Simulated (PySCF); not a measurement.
# AsH3: NMR shifts at several levels of theory, part 2 of 2

PySCF 2.14.0. Atoms count from 0. The steps go on from the part before.

### 8 Nuclear shieldings: WP04/pcSseg-1

Job settings and geometry (Å):

```
{"job": {"kind": "nmr", "xc": "WP04", "basis": "pcSseg-1", "pop": false}, "charge": 0, "multiplicity": 1}
As     0.010451    -0.010415     0.625258
H     -0.754189    -1.008518    -0.237795
H     -0.497253     1.170038    -0.196088
H      1.261461    -0.141555    -0.237085
```

Method: GIAO WP04/pcSseg-1 NMR shielding, non-relativistic, gas phase.

Log:

```text
coarse grid: 4312 points
cycle   1  E = -2249.3151628647  dE = -9.628e-01  |g| = 3.022e-01  |ddm| = 1.625e+00
cycle   2  E = -2249.3174426602  dE = -2.280e-03  |g| = 1.044e-01  |ddm| = 4.804e-01
cycle   3  E = -2249.3188792521  dE = -1.437e-03  |g| = 9.836e-02  |ddm| = 2.881e-01
cycle   4  E = -2249.3202548843  dE = -1.376e-03  |g| = 6.272e-03  |ddm| = 9.370e-02
cycle   5  E = -2249.3202692286  dE = -1.434e-05  |g| = 5.368e-04  |ddm| = 1.308e-02
cycle   6  E = -2249.3202693306  dE = -1.020e-07  |g| = 1.747e-04  |ddm| = 9.398e-04
final grid: 29192 points
cycle   7  E = -2249.3046069949  dE = -3.249e-06  |g| = 1.774e-03  |ddm| = 4.752e-03
cycle   8  E = -2249.3046069390  dE =  5.583e-08  |g| = 1.935e-03  |ddm| = 2.977e-03
cycle   9  E = -2249.3046072692  dE = -3.301e-07  |g| = 9.149e-05  |ddm| = 1.566e-03
cycle  10  E = -2249.3046072704  dE = -1.237e-09  |g| = 2.367e-05  |ddm| = 9.722e-05
cycle  11  E = -2249.3046072706  dE = -2.015e-10  |g| = 4.297e-06  |ddm| = 3.201e-05
converged SCF energy = -2249.3046072706

GIAO shielding tensors (ppm)
atom      isotropic    diamagn.    paramagn.     s11        s22        s33       span
  0 As    1754.706    2881.218   -1126.512   1698.901   1782.561   1782.656     83.755
  1 H       29.518      29.423       0.095     23.327     24.499     40.729     17.402
  2 H       29.518      29.420       0.098     23.327     24.499     40.729     17.402
  3 H       29.518      29.417       0.101     23.327     24.499     40.729     17.402
```

Wall time 1.2 s (1 thread, shared host).

Key values: δ As0 0, H1 2.05 ppm (means over like atoms).

### 9 Nuclear shieldings: B97-2/pcSseg-1

Job settings and geometry (Å):

```
{"job": {"kind": "nmr", "xc": "B97-2", "basis": "pcSseg-1", "pop": false}, "charge": 0, "multiplicity": 1}
As     0.010451    -0.010415     0.625258
H     -0.754189    -1.008518    -0.237795
H     -0.497253     1.170038    -0.196088
H      1.261461    -0.141555    -0.237085
```

Method: GIAO B97-2/pcSseg-1 NMR shielding, non-relativistic, gas phase.

Log:

```text
coarse grid: 4312 points
cycle   1  E = -2238.0155269602  dE = -9.924e-01  |g| = 5.661e-01  |ddm| = 1.623e+00
cycle   2  E = -2238.0192645473  dE = -3.738e-03  |g| = 3.329e-01  |ddm| = 2.165e-01
cycle   3  E = -2238.0244370982  dE = -5.173e-03  |g| = 7.147e-02  |ddm| = 1.405e-01
cycle   4  E = -2238.0247935773  dE = -3.565e-04  |g| = 1.055e-02  |ddm| = 6.308e-02
cycle   5  E = -2238.0248238568  dE = -3.028e-05  |g| = 8.208e-04  |ddm| = 1.730e-02
cycle   6  E = -2238.0248241221  dE = -2.652e-07  |g| = 1.250e-04  |ddm| = 1.092e-03
final grid: 29192 points
cycle   7  E = -2238.0172580965  dE = -1.489e-06  |g| = 8.570e-04  |ddm| = 3.356e-03
cycle   8  E = -2238.0172581299  dE = -3.342e-08  |g| = 2.655e-04  |ddm| = 1.177e-03
cycle   9  E = -2238.0172581423  dE = -1.239e-08  |g| = 2.200e-04  |ddm| = 6.499e-04
cycle  10  E = -2238.0172581478  dE = -5.523e-09  |g| = 1.522e-05  |ddm| = 1.926e-04
cycle  11  E = -2238.0172581479  dE = -6.730e-11  |g| = 1.227e-06  |ddm| = 2.531e-05
converged SCF energy = -2238.0172581479

GIAO shielding tensors (ppm)
atom      isotropic    diamagn.    paramagn.     s11        s22        s33       span
  0 As    1883.729    2876.926    -993.197   1803.027   1924.039   1924.122    121.094
  1 H       29.020      28.542       0.478     22.522     23.653     40.885     18.363
  2 H       29.020      28.539       0.480     22.522     23.653     40.885     18.363
  3 H       29.020      28.537       0.482     22.522     23.652     40.885     18.363
```

It took 1.6 s on 1 thread, shared host.

In short: δ As0 0, H1 2.36 ppm (means over like atoms).

### 10 Shielding tensors: CAM-B3LYP/pcSseg-1

Job settings and geometry (Å):

```
{"job": {"kind": "nmr", "xc": "CAM-B3LYP", "basis": "pcSseg-1", "pop": false}, "charge": 0, "multiplicity": 1}
As     0.010451    -0.010415     0.625258
H     -0.754189    -1.008518    -0.237795
H     -0.497253     1.170038    -0.196088
H      1.261461    -0.141555    -0.237085
```

Level: GIAO CAM-B3LYP/pcSseg-1 NMR shielding, non-relativistic, gas phase.

Log:

```text
coarse grid: 4312 points
cycle   1  E = -2237.5471402796  dE = -1.041e+00  |g| = 6.860e-01  |ddm| = 1.632e+00
cycle   2  E = -2237.5532689798  dE = -6.129e-03  |g| = 4.578e-01  |ddm| = 2.968e-01
cycle   3  E = -2237.5639233276  dE = -1.065e-02  |g| = 6.770e-02  |ddm| = 2.129e-01
cycle   4  E = -2237.5642860333  dE = -3.627e-04  |g| = 6.331e-03  |ddm| = 5.247e-02
cycle   5  E = -2237.5642980571  dE = -1.202e-05  |g| = 1.077e-03  |ddm| = 1.053e-02
cycle   6  E = -2237.5642986185  dE = -5.614e-07  |g| = 6.759e-05  |ddm| = 2.798e-03
final grid: 29192 points
cycle   7  E = -2237.5513661381  dE = -1.240e-06  |g| = 1.130e-03  |ddm| = 2.417e-03
cycle   8  E = -2237.5513661519  dE = -1.381e-08  |g| = 1.024e-03  |ddm| = 1.181e-03
cycle   9  E = -2237.5513662188  dE = -6.688e-08  |g| = 4.451e-05  |ddm| = 5.628e-04
cycle  10  E = -2237.5513662190  dE = -1.833e-10  |g| = 3.573e-06  |ddm| = 3.415e-05
converged SCF energy = -2237.5513662190

GIAO shielding tensors (ppm)
atom      isotropic    diamagn.    paramagn.     s11        s22        s33       span
  0 As    1883.260    2875.172    -991.912   1803.551   1923.085   1923.143    119.592
  1 H       28.990      28.534       0.456     22.465     23.577     40.928     18.463
  2 H       28.989      28.532       0.458     22.464     23.577     40.927     18.463
  3 H       28.989      28.530       0.460     22.464     23.576     40.927     18.463
```

Run time: 1.7 s. Hardware: 1 thread, shared host.

Key values: δ As0 0, H1 2.34 ppm (means over like atoms).

### 11 Shielding tensors: wB97X-D/pcSseg-1

Job settings and geometry (Å):

```
{"job": {"kind": "nmr", "xc": "wB97X-D", "basis": "pcSseg-1", "pop": false}, "charge": 0, "multiplicity": 1}
As     0.010451    -0.010415     0.625258
H     -0.754189    -1.008518    -0.237795
H     -0.497253     1.170038    -0.196088
H      1.261461    -0.141555    -0.237085
```

Level: GIAO wB97X-D/pcSseg-1 NMR shielding, non-relativistic, gas phase.

Log:

```text
coarse grid: 4312 points
cycle   1  E = -2237.4820471821  dE = -1.069e+00  |g| = 6.465e-01  |ddm| = 1.633e+00
cycle   2  E = -2237.4891723396  dE = -7.125e-03  |g| = 4.097e-01  |ddm| = 2.771e-01
cycle   3  E = -2237.4977601764  dE = -8.588e-03  |g| = 6.255e-02  |ddm| = 1.909e-01
cycle   4  E = -2237.4980674766  dE = -3.073e-04  |g| = 4.883e-03  |ddm| = 4.055e-02
cycle   5  E = -2237.4980774150  dE = -9.938e-06  |g| = 1.400e-03  |ddm| = 9.314e-03
final grid: 29192 points
cycle   6  E = -2237.4974500513  dE = -1.505e-05  |g| = 1.158e-03  |ddm| = 1.265e-02
cycle   7  E = -2237.4974505322  dE = -4.809e-07  |g| = 6.735e-04  |ddm| = 3.158e-03
cycle   8  E = -2237.4974506087  dE = -7.652e-08  |g| = 3.010e-04  |ddm| = 1.042e-03
cycle   9  E = -2237.4974506231  dE = -1.444e-08  |g| = 5.360e-05  |ddm| = 5.108e-04
cycle  10  E = -2237.4974506251  dE = -2.008e-09  |g| = 9.384e-06  |ddm| = 2.266e-04
cycle  11  E = -2237.4974506252  dE = -9.641e-11  |g| = 1.389e-06  |ddm| = 6.567e-05
converged SCF energy = -2237.4974506252

GIAO shielding tensors (ppm)
atom      isotropic    diamagn.    paramagn.     s11        s22        s33       span
  0 As    1895.540    2875.968    -980.428   1813.094   1936.723   1936.804    123.711
  1 H       29.016      28.637       0.380     22.467     23.588     40.994     18.527
  2 H       29.015      28.633       0.382     22.466     23.587     40.992     18.526
  3 H       29.016      28.632       0.384     22.466     23.587     40.994     18.527
```

Run time: 2.8 s. Hardware: 1 thread, shared host.

In short: δ As0 0, H1 2.36 ppm (means over like atoms).

### 12 Shielding tensors: HF/pcSseg-2

Job settings and geometry (Å):

```
{"job": {"kind": "nmr", "xc": "HF", "basis": "pcSseg-2", "pop": false}, "charge": 0, "multiplicity": 1}
As     0.010451    -0.010415     0.625258
H     -0.754189    -1.008518    -0.237795
H     -0.497253     1.170038    -0.196088
H      1.261461    -0.141555    -0.237085
```

Level: GIAO HF/pcSseg-2 NMR shielding, non-relativistic, gas phase.

Log:

```text
final grid: 29192 points
cycle   1  E = -2235.9365938225  dE = -1.156e+00  |g| = 5.215e-01  |ddm| = 1.294e+00
cycle   2  E = -2235.9520215741  dE = -1.543e-02  |g| = 2.950e-01  |ddm| = 1.942e-01
cycle   3  E = -2235.9562613194  dE = -4.240e-03  |g| = 4.156e-02  |ddm| = 7.683e-02
cycle   4  E = -2235.9567475137  dE = -4.862e-04  |g| = 9.556e-03  |ddm| = 3.843e-02
cycle   5  E = -2235.9568126331  dE = -6.512e-05  |g| = 1.662e-03  |ddm| = 1.818e-02
cycle   6  E = -2235.9568150062  dE = -2.373e-06  |g| = 3.474e-04  |ddm| = 4.015e-03
cycle   7  E = -2235.9568151076  dE = -1.014e-07  |g| = 5.254e-05  |ddm| = 1.006e-03
cycle   8  E = -2235.9568151091  dE = -1.447e-09  |g| = 1.024e-05  |ddm| = 1.129e-04
cycle   9  E = -2235.9568151091  dE = -4.547e-11  |g| = 1.930e-06  |ddm| = 1.844e-05
converged SCF energy = -2235.9568151091

GIAO shielding tensors (ppm)
atom      isotropic    diamagn.    paramagn.     s11        s22        s33       span
  0 As    1971.274    2874.310    -903.036   1919.484   1997.150   1997.188     77.704
  1 H       29.154      29.427      -0.273     22.736     23.739     40.989     18.253
  2 H       29.154      29.424      -0.270     22.735     23.738     40.988     18.253
  3 H       29.154      29.422      -0.268     22.735     23.738     40.988     18.253
```

Wall time 1.2 s (1 thread, shared host).

In short: δ As0 0, H1 2.53 ppm (means over like atoms).

### 13 Shielding tensors: PBE/pcSseg-2

Job settings and geometry (Å):

```
{"job": {"kind": "nmr", "xc": "PBE", "basis": "pcSseg-2", "pop": false}, "charge": 0, "multiplicity": 1}
As     0.010451    -0.010415     0.625258
H     -0.754189    -1.008518    -0.237795
H     -0.497253     1.170038    -0.196088
H      1.261461    -0.141555    -0.237085
```

Level: GIAO PBE/pcSseg-2 NMR shielding, non-relativistic, gas phase.

Log:

```text
coarse grid: 4312 points
cycle   1  E = -2237.3309843087  dE = -9.675e-01  |g| = 1.040e+00  |ddm| = 1.365e+00
cycle   2  E = -2237.3207977020  dE =  1.019e-02  |g| = 1.007e+00  |ddm| = 3.450e-01
cycle   3  E = -2237.3605586934  dE = -3.976e-02  |g| = 1.557e-01  |ddm| = 2.118e-01
cycle   4  E = -2237.3619991301  dE = -1.440e-03  |g| = 3.836e-02  |ddm| = 1.069e-01
cycle   5  E = -2237.3624171768  dE = -4.180e-04  |g| = 3.738e-03  |ddm| = 4.197e-02
cycle   6  E = -2237.3624225403  dE = -5.364e-06  |g| = 3.994e-04  |ddm| = 3.536e-03
final grid: 29192 points
cycle   7  E = -2237.3681168885  dE = -8.381e-06  |g| = 2.290e-03  |ddm| = 1.459e-02
cycle   8  E = -2237.3681165206  dE =  3.678e-07  |g| = 3.254e-03  |ddm| = 2.590e-03
cycle   9  E = -2237.3681173782  dE = -8.576e-07  |g| = 2.210e-04  |ddm| = 1.429e-03
cycle  10  E = -2237.3681173845  dE = -6.286e-09  |g| = 6.808e-05  |ddm| = 1.790e-04
cycle  11  E = -2237.3681173857  dE = -1.127e-09  |g| = 1.167e-05  |ddm| = 5.823e-05
cycle  12  E = -2237.3681173857  dE = -4.638e-11  |g| = 2.405e-06  |ddm| = 1.526e-05
converged SCF energy = -2237.3681173857

GIAO shielding tensors (ppm)
atom      isotropic    diamagn.    paramagn.     s11        s22        s33       span
  0 As    1881.218    2875.796    -994.578   1789.765   1926.897   1926.993    137.228
  1 H       28.927      28.711       0.216     22.515     23.590     40.675     18.160
  2 H       28.927      28.709       0.217     22.515     23.590     40.675     18.160
  3 H       28.927      28.707       0.219     22.515     23.590     40.675     18.160
```

It took 3.8 s on 1 thread, shared host.

This run: δ As0 0, H1 2.25 ppm (means over like atoms).

### 14 Side by side: NMR shifts

Isotropic shieldings (ppm), means over like atoms, with basis size and wall time:

```csv
run,H1,As0,functions,time
HF/pcSseg-1,29.14,1983,56,0.3 s
PBE/pcSseg-1,28.94,1871,56,1.4 s
KT2/pcSseg-1,28.98,1920,56,1.4 s
KT3/pcSseg-1,29.17,1880,56,3 s
B3LYP/pcSseg-1,29.09,1864,56,1.4 s
mPW1PW91/pcSseg-1,28.95,1897,56,1.1 s
WP04/pcSseg-1,29.52,1755,56,1.2 s
B97-2/pcSseg-1,29.02,1884,56,1.6 s
CAM-B3LYP/pcSseg-1,28.99,1883,56,1.7 s
wB97X-D/pcSseg-1,29.02,1896,56,2.8 s
HF/pcSseg-2,29.15,1971,105,1.2 s
PBE/pcSseg-2,28.93,1881,105,3.8 s
```

### 15 Results

This closing draws on all 2 parts.

```
                                                            quantity             value
¹H shifts against TMS (HF/pcSseg-1, means over atoms taken as alike)          2.54 ppm
                                      shieldings of As (HF/pcSseg-1)    As0 1982.8 ppm
                                       range of the shielding of As0  1755 to 1983 ppm
```

**Reading.** Single values in the summary come from the first run of each kind that ended normally (HF/pcSseg-1), which need not be the best level. At HF/pcSseg-1: Shielding is most anisotropic at As0 (span 82 ppm, paramagnetic term -893 ppm). Across the 12 runs the shielding of As0 moves most, between 1755 (WP04/pcSseg-1) and 1983 ppm (HF/pcSseg-1). Spin-orbit coupling is left out, which matters for shieldings and couplings at and beside the heavy atoms.
